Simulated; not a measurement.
Debugging an atomisation energy of C₂H₇ClSn, SMILES [CH3][SnH2][CH2]Cl (unnamed code through its Python package).

Contents of `c2h7clsn.xyz`:
```text
11

C    -0.90590    1.44650   -0.20070
Sn    0.04320   -0.30390   -0.82690
C     0.97760   -1.17930    0.85980
Cl   -0.13200   -1.53820    2.11310
H    -1.71010    1.23710    0.54140
H    -1.45390    1.97010   -1.08950
H    -0.18690    2.20310    0.21420
H     1.28340    0.10170   -2.04920
H    -1.11890   -1.41050   -1.43680
H     1.75780   -0.46770    1.30790
H     1.51100   -2.11590    0.58730
```

The script, `tae_c2h7clsn.py`:
```python
"""Energy to split C2H7ClSn into its atoms."""

from collections import Counter

import dft as az


def energy_of(molecule, charge=0, unpaired=0):
    calc = molecule.calculation().basis(gaussian="def2-SVP").correlation("mp2")
    if charge:
        calc = calc.charge(charge)
    if unpaired:
        calc = calc.spin("collinear", total=unpaired)
    return calc.run().report["energy_ev"]


def main() -> None:
    c2h7clsn = az.Crystal.molecule_from_extxyz("c2h7clsn.xyz")

    # unpaired electrons of the ground-state atoms
    unpaired = {"C": 2, "Sn": 2, "Cl": 1, "H": 1}
    counts = Counter(site.symbol for site in c2h7clsn.cartesian_sites)
    atom_energy = {s: energy_of(az.Crystal.molecule().atom(s, (0, 0, 0)), 0, unpaired[s]) for s in counts}
    whole = energy_of(c2h7clsn, 0, 0)
    for s, e in atom_energy.items():
        print(f"{s:2s} x{counts[s]}  {e:14.5f} eV")
    print(f"C2H7ClSn: {whole:.5f} eV")
    split = sum(counts[s] * e for s, e in atom_energy.items()) - whole
    print(f"atomisation energy (no zero-point term): {split:.3f} eV, {split / sum(counts.values()):.3f} eV an atom")


if __name__ == "__main__":
    main()
```

```console
$ python tae_c2h7clsn.py
Traceback (most recent call last):
  File "tae_c2h7clsn.py", line 33, in <module>
    main()
    ~~~~^^
  File "tae_c2h7clsn.py", line 23, in main
    atom_energy = {s: energy_of(az.Crystal.molecule().atom(s, (0, 0, 0)), 0, unpaired[s]) for s in counts}
                      ~~~~~~~~~^^^^^^^^^^^^^^^^^^^^^^^^^^^^^^^^^^^^^^^^^^^^^^^^^^^^^^^^^^
  File "tae_c2h7clsn.py", line 14, in energy_of
    return calc.run().report["energy_ev"]
           ~~~~~~~~~~~~~~~~~^^^^^^^^^^^^^
KeyError: 'energy_ev'
$ echo $?
1
```

What is wrong, and how is it mended?

The fault: the report has no such key (the free energy stands under free_energy_ev). The change:

```diff
--- before
+++ after
@@ -13,3 +13,3 @@
         calc = calc.spin("collinear", total=unpaired)
-    return calc.run().report["energy_ev"]
+    return calc.run().report["free_energy_ev"]
```

With that change:

Output of `python tae_c2h7clsn.py`:
```text
C  x2     -1025.74186 eV
Sn x1     -5806.69952 eV
Cl x1    -12501.67929 eV
H  x7       -13.58606 eV
C2H7ClSn: -20488.85486 eV
atomisation energy (no zero-point term): 33.890 eV, 3.081 eV an atom
```

Total energies depend on the basis set; only differences at equal settings carry meaning. The geometry is a force-field or estimated start, not a minimum of this method, and the basis set is short of its limit. All parts are taken at fixed geometry, without zero-point energy. def2 sets replace the cores of elements past krypton by effective core potentials. In double-zeta sets correlated atomisation energies come out some 10 to 15 % low. The spin-orbit lowering of heavy atoms is left out. Timing: 3 s on 1 thread of Arm Neoverse V1, with other jobs on the host, peak memory 0.27 GiB.

(Lines on the test bed's own set-up are left out of the output.)
